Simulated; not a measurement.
# 128-atom supercell of rocksalt NaCl

What do PBEsol, HSE06 and r²SCAN give for the perfect crystal in this cell, and at what cost?

Method: density functional theory, PAW datasets, plane waves.

## Step 1: The starting cell

128 atoms (64 Cl, 64 Na); a = 15.839 Å, b = 15.839 Å, c = 15.839 Å, α = 60.00°, β = 60.00°, γ = 60.00°.

Steps to follow: (2) PBEsol single point at the single k point (¼, ¼, ¼), on 1 × NVIDIA GB300 Max-Q with 8 threads of Arm Neoverse-V2; (3) HSE06 single point at the single k point (¼, ¼, ¼), on 1 × NVIDIA GB300 Max-Q with 8 threads of Arm Neoverse-V2; (4) r²SCAN single point at the single k point (¼, ¼, ¼), on 1 × NVIDIA GB300 Max-Q with 8 threads of Arm Neoverse-V2.

## Step 2: PBEsol on the given atoms

File in.yaml:

```yaml
crystal:
  lattice:
    - [0.000000, 11.200000, 11.200000]
    - [11.200000, 0.000000, 11.200000]
    - [11.200000, 11.200000, 0.000000]
  atoms:
    - { symbol: Cl, position: [0.375000, 0.125000, 0.125000] }
    - { symbol: Cl, position: [0.875000, 0.125000, 0.125000] }
    - { symbol: Cl, position: [0.125000, 0.375000, 0.375000] }
    - { symbol: Cl, position: [0.375000, 0.625000, 0.125000] }
    - { symbol: Cl, position: [0.375000, 0.125000, 0.625000] }
    - { symbol: Cl, position: [0.625000, 0.375000, 0.375000] }
    - { symbol: Cl, position: [0.875000, 0.625000, 0.125000] }
    - { symbol: Cl, position: [0.875000, 0.125000, 0.625000] }
    - { symbol: Cl, position: [0.125000, 0.875000, 0.375000] }
    - { symbol: Cl, position: [0.125000, 0.375000, 0.875000] }
    - { symbol: Cl, position: [0.375000, 0.625000, 0.625000] }
    - { symbol: Cl, position: [0.625000, 0.875000, 0.375000] }
    - { symbol: Cl, position: [0.625000, 0.375000, 0.875000] }
    - { symbol: Cl, position: [0.875000, 0.625000, 0.625000] }
    - { symbol: Cl, position: [0.125000, 0.875000, 0.875000] }
    - { symbol: Cl, position: [0.625000, 0.875000, 0.875000] }
    - { symbol: Cl, position: [0.125000, 0.375000, 0.125000] }
    - { symbol: Cl, position: [0.375000, 0.125000, 0.375000] }
    - { symbol: Cl, position: [0.625000, 0.375000, 0.125000] }
    - { symbol: Cl, position: [0.875000, 0.125000, 0.375000] }
    - { symbol: Cl, position: [0.125000, 0.875000, 0.125000] }
    - { symbol: Cl, position: [0.125000, 0.375000, 0.625000] }
    - { symbol: Cl, position: [0.375000, 0.625000, 0.375000] }
    - { symbol: Cl, position: [0.625000, 0.875000, 0.125000] }
    - { symbol: Cl, position: [0.375000, 0.125000, 0.875000] }
    - { symbol: Cl, position: [0.625000, 0.375000, 0.625000] }
    - { symbol: Cl, position: [0.875000, 0.625000, 0.375000] }
    - { symbol: Cl, position: [0.875000, 0.125000, 0.875000] }
    - { symbol: Cl, position: [0.125000, 0.875000, 0.625000] }
    - { symbol: Cl, position: [0.375000, 0.625000, 0.875000] }
    - { symbol: Cl, position: [0.625000, 0.875000, 0.625000] }
    - { symbol: Cl, position: [0.875000, 0.625000, 0.875000] }
    - { symbol: Cl, position: [0.125000, 0.125000, 0.375000] }
    - { symbol: Cl, position: [0.375000, 0.375000, 0.125000] }
    - { symbol: Cl, position: [0.625000, 0.125000, 0.375000] }
    - { symbol: Cl, position: [0.875000, 0.375000, 0.125000] }
    - { symbol: Cl, position: [0.125000, 0.625000, 0.375000] }
    - { symbol: Cl, position: [0.375000, 0.875000, 0.125000] }
    - { symbol: Cl, position: [0.125000, 0.125000, 0.875000] }
    - { symbol: Cl, position: [0.375000, 0.375000, 0.625000] }
    - { symbol: Cl, position: [0.625000, 0.625000, 0.375000] }
    - { symbol: Cl, position: [0.875000, 0.875000, 0.125000] }
    - { symbol: Cl, position: [0.625000, 0.125000, 0.875000] }
    - { symbol: Cl, position: [0.875000, 0.375000, 0.625000] }
    - { symbol: Cl, position: [0.125000, 0.625000, 0.875000] }
    - { symbol: Cl, position: [0.375000, 0.875000, 0.625000] }
    - { symbol: Cl, position: [0.625000, 0.625000, 0.875000] }
    - { symbol: Cl, position: [0.875000, 0.875000, 0.625000] }
    - { symbol: Cl, position: [0.125000, 0.125000, 0.125000] }
    - { symbol: Cl, position: [0.625000, 0.125000, 0.125000] }
    - { symbol: Cl, position: [0.125000, 0.625000, 0.125000] }
    - { symbol: Cl, position: [0.125000, 0.125000, 0.625000] }
    - { symbol: Cl, position: [0.375000, 0.375000, 0.375000] }
    - { symbol: Cl, position: [0.625000, 0.625000, 0.125000] }
    - { symbol: Cl, position: [0.625000, 0.125000, 0.625000] }
    - { symbol: Cl, position: [0.875000, 0.375000, 0.375000] }
    - { symbol: Cl, position: [0.125000, 0.625000, 0.625000] }
    - { symbol: Cl, position: [0.375000, 0.875000, 0.375000] }
    - { symbol: Cl, position: [0.375000, 0.375000, 0.875000] }
    - { symbol: Cl, position: [0.625000, 0.625000, 0.625000] }
    - { symbol: Cl, position: [0.875000, 0.875000, 0.375000] }
    - { symbol: Cl, position: [0.875000, 0.375000, 0.875000] }
    - { symbol: Cl, position: [0.375000, 0.875000, 0.875000] }
    - { symbol: Cl, position: [0.875000, 0.875000, 0.875000] }
    - { symbol: Na, position: [0.000000, 0.000000, 0.000000] }
    - { symbol: Na, position: [0.500000, 0.000000, 0.000000] }
    - { symbol: Na, position: [0.000000, 0.500000, 0.000000] }
    - { symbol: Na, position: [0.000000, 0.000000, 0.500000] }
    - { symbol: Na, position: [0.250000, 0.250000, 0.250000] }
    - { symbol: Na, position: [0.500000, 0.500000, 0.000000] }
    - { symbol: Na, position: [0.500000, 0.000000, 0.500000] }
    - { symbol: Na, position: [0.750000, 0.250000, 0.250000] }
    - { symbol: Na, position: [0.000000, 0.500000, 0.500000] }
    - { symbol: Na, position: [0.250000, 0.750000, 0.250000] }
    - { symbol: Na, position: [0.250000, 0.250000, 0.750000] }
    - { symbol: Na, position: [0.500000, 0.500000, 0.500000] }
    - { symbol: Na, position: [0.750000, 0.750000, 0.250000] }
    - { symbol: Na, position: [0.750000, 0.250000, 0.750000] }
    - { symbol: Na, position: [0.250000, 0.750000, 0.750000] }
    - { symbol: Na, position: [0.750000, 0.750000, 0.750000] }
    - { symbol: Na, position: [0.000000, 0.000000, 0.250000] }
    - { symbol: Na, position: [0.250000, 0.250000, 0.000000] }
    - { symbol: Na, position: [0.500000, 0.000000, 0.250000] }
    - { symbol: Na, position: [0.750000, 0.250000, 0.000000] }
    - { symbol: Na, position: [0.000000, 0.500000, 0.250000] }
    - { symbol: Na, position: [0.250000, 0.750000, 0.000000] }
    - { symbol: Na, position: [0.000000, 0.000000, 0.750000] }
    - { symbol: Na, position: [0.250000, 0.250000, 0.500000] }
    - { symbol: Na, position: [0.500000, 0.500000, 0.250000] }
    - { symbol: Na, position: [0.750000, 0.750000, 0.000000] }
    - { symbol: Na, position: [0.500000, 0.000000, 0.750000] }
    - { symbol: Na, position: [0.750000, 0.250000, 0.500000] }
    - { symbol: Na, position: [0.000000, 0.500000, 0.750000] }
    - { symbol: Na, position: [0.250000, 0.750000, 0.500000] }
    - { symbol: Na, position: [0.500000, 0.500000, 0.750000] }
    - { symbol: Na, position: [0.750000, 0.750000, 0.500000] }
    - { symbol: Na, position: [0.000000, 0.250000, 0.000000] }
    - { symbol: Na, position: [0.250000, 0.000000, 0.250000] }
    - { symbol: Na, position: [0.500000, 0.250000, 0.000000] }
    - { symbol: Na, position: [0.750000, 0.000000, 0.250000] }
    - { symbol: Na, position: [0.000000, 0.750000, 0.000000] }
    - { symbol: Na, position: [0.000000, 0.250000, 0.500000] }
    - { symbol: Na, position: [0.250000, 0.500000, 0.250000] }
    - { symbol: Na, position: [0.500000, 0.750000, 0.000000] }
    - { symbol: Na, position: [0.250000, 0.000000, 0.750000] }
    - { symbol: Na, position: [0.500000, 0.250000, 0.500000] }
    - { symbol: Na, position: [0.750000, 0.500000, 0.250000] }
    - { symbol: Na, position: [0.750000, 0.000000, 0.750000] }
    - { symbol: Na, position: [0.000000, 0.750000, 0.500000] }
    - { symbol: Na, position: [0.250000, 0.500000, 0.750000] }
    - { symbol: Na, position: [0.500000, 0.750000, 0.500000] }
    - { symbol: Na, position: [0.750000, 0.500000, 0.750000] }
    - { symbol: Na, position: [0.250000, 0.000000, 0.000000] }
    - { symbol: Na, position: [0.750000, 0.000000, 0.000000] }
    - { symbol: Na, position: [0.000000, 0.250000, 0.250000] }
    - { symbol: Na, position: [0.250000, 0.500000, 0.000000] }
    - { symbol: Na, position: [0.250000, 0.000000, 0.500000] }
    - { symbol: Na, position: [0.500000, 0.250000, 0.250000] }
    - { symbol: Na, position: [0.750000, 0.500000, 0.000000] }
    - { symbol: Na, position: [0.750000, 0.000000, 0.500000] }
    - { symbol: Na, position: [0.000000, 0.750000, 0.250000] }
    - { symbol: Na, position: [0.000000, 0.250000, 0.750000] }
    - { symbol: Na, position: [0.250000, 0.500000, 0.500000] }
    - { symbol: Na, position: [0.500000, 0.750000, 0.250000] }
    - { symbol: Na, position: [0.500000, 0.250000, 0.750000] }
    - { symbol: Na, position: [0.750000, 0.500000, 0.500000] }
    - { symbol: Na, position: [0.000000, 0.750000, 0.750000] }
    - { symbol: Na, position: [0.500000, 0.750000, 0.750000] }
  symmetry: { detect: false }
kpoints:
  mp_grid: { grid: [1, 1, 1], shift: [0.25, 0.25, 0.25] }
hamiltonian:
  xc: pbesol
scf:
  occupations: { method: fermi_dirac, width: 0.01 }
output:
  forces: true
  eigenvalues: true
  stress: true
  populations: true
  eigenstates: { kpoints: [[0.25, 0.25, 0.25]], e_range: [-6.0, 6.0], localisation: true }
```

The log of this run was not kept. Its report gave:

```
                   item            value
            plane waves            55009
               k points                1
                  bands              640
              electrons             1024
         SCF iterations                7
       free energy (eV)     -162578.2792
E at zero smearing (eV)     -162578.2792
      Fermi energy (eV)            3.788
   largest force (eV/Å)  0.000 on atom 1
         pressure (GPa)             0.04
```

Run time: 43 s. Hardware: 1 × NVIDIA GB300 Max-Q with 8 threads of Arm Neoverse-V2, shared host; peak host memory 5.2 GiB.

Top filled level 1.202 eV, lowest empty level 6.367 eV: 5.17 eV apart at the single k point (¼, ¼, ¼).

Frontier states and how far they spread:

```
level (eV)  spin  filling  atoms sharing it  main element  its share  largest atom
     -0.13  both     2.00              45.1            Cl       0.94             –
     -0.13  both     2.00              45.4            Cl       0.94             –
     -0.10  both     2.00              72.6            Cl       0.94             –
     -0.08  both     2.00              71.5            Cl       0.94             –
     -0.08  both     2.00              71.5            Cl       0.94             –
      0.00  both     2.00              71.0            Cl       0.95             –
      0.00  both     2.00              71.0            Cl       0.95             –
      5.17  both     0.00             126.0            Na       0.56             –
```

## Step 3: Single point with HSE06

Changes to in.yaml since step 2:

```diff
@@ -138,3 +138,3 @@
 hamiltonian:
-  xc: pbesol
+  xc: hse06
 scf:
@@ -144,3 +144,2 @@
   eigenvalues: true
-  stress: true
   populations: true
```

Only the run's report was kept, not its log:

```
                   item            value
            plane waves            55009
               k points                1
                  bands              640
              electrons             1024
         SCF iterations               11
   outer exchange loops                2
       free energy (eV)     -164511.6742
E at zero smearing (eV)     -164511.6742
      Fermi energy (eV)            3.629
   largest force (eV/Å)  0.000 on atom 1
```

It took 3.4 min on 1 × NVIDIA GB300 Max-Q with 8 threads of Arm Neoverse-V2, shared host; peak host memory 9.4 GiB.

Top filled level 0.264 eV, lowest empty level 6.987 eV: 6.72 eV apart at the single k point (¼, ¼, ¼).

Frontier states and how far they spread:

```
level (eV)  spin  filling  atoms sharing it  main element  its share  largest atom
     -0.14  both     2.00              46.5            Cl       0.94             –
     -0.14  both     2.00              47.0            Cl       0.94             –
     -0.09  both     2.00              72.2            Cl       0.94             –
     -0.08  both     2.00              71.5            Cl       0.94             –
     -0.08  both     2.00              71.5            Cl       0.94             –
      0.00  both     2.00              71.0            Cl       0.95             –
      0.00  both     2.00              71.0            Cl       0.95             –
      6.72  both     0.00             125.7            Na       0.57             –
```

## Step 4: r²SCAN on the same atoms

Changes to in.yaml since step 3:

```diff
@@ -138,3 +138,3 @@
 hamiltonian:
-  xc: hse06
+  xc: r2scan
 scf:
```

From the report of the run (the log itself wasn't saved):

```
                   item            value
            plane waves            71297
               k points                1
                  bands              640
              electrons             1024
         SCF iterations                7
       free energy (eV)     -164884.9101
E at zero smearing (eV)     -164884.9101
      Fermi energy (eV)            3.902
   largest force (eV/Å)  0.000 on atom 1
```

Run time: 76 s. Hardware: 1 × NVIDIA GB300 Max-Q with 8 threads of Arm Neoverse-V2, shared host; peak host memory 9.9 GiB.

At the single k point (¼, ¼, ¼) the filled levels end at 0.831 eV and the empty ones begin at 6.966 eV, a spacing of 6.13 eV.

Frontier states and how far they spread:

```
level (eV)  spin  filling  atoms sharing it  main element  its share  largest atom
     -0.13  both     2.00              49.2            Cl       0.94             –
     -0.13  both     2.00              66.0            Cl       0.94             –
     -0.09  both     2.00              72.3            Cl       0.94             –
     -0.08  both     2.00              71.5            Cl       0.94             –
     -0.08  both     2.00              71.5            Cl       0.94             –
      0.00  both     2.00              71.0            Cl       0.95             –
      0.00  both     2.00              71.0            Cl       0.95             –
      6.13  both     0.00             125.9            Na       0.56             –
```

## Step 5: What came out

| level | time | top filled to lowest empty (eV) | energy (eV/atom) | pressure (GPa) |
| --- | --- | --- | --- | --- |
| PBEsol | 43 s (GPU) | 5.17 | -1270.1428 | 0.04 |
| HSE06 | 3.4 min (GPU) | 6.72 | -1285.2475 | - |
| r²SCAN | 76 s (GPU) | 6.13 | -1288.1634 | - |

At the same k points, PBEsol gives a spacing 1.56 eV smaller and r²SCAN gives a spacing 0.59 eV smaller than the 6.72 eV of HSE06. The price of HSE06 is about 4.7 times the time of PBEsol here. With one k point the spacing samples only the states that fold onto it, so it can exceed the gap over the zone.
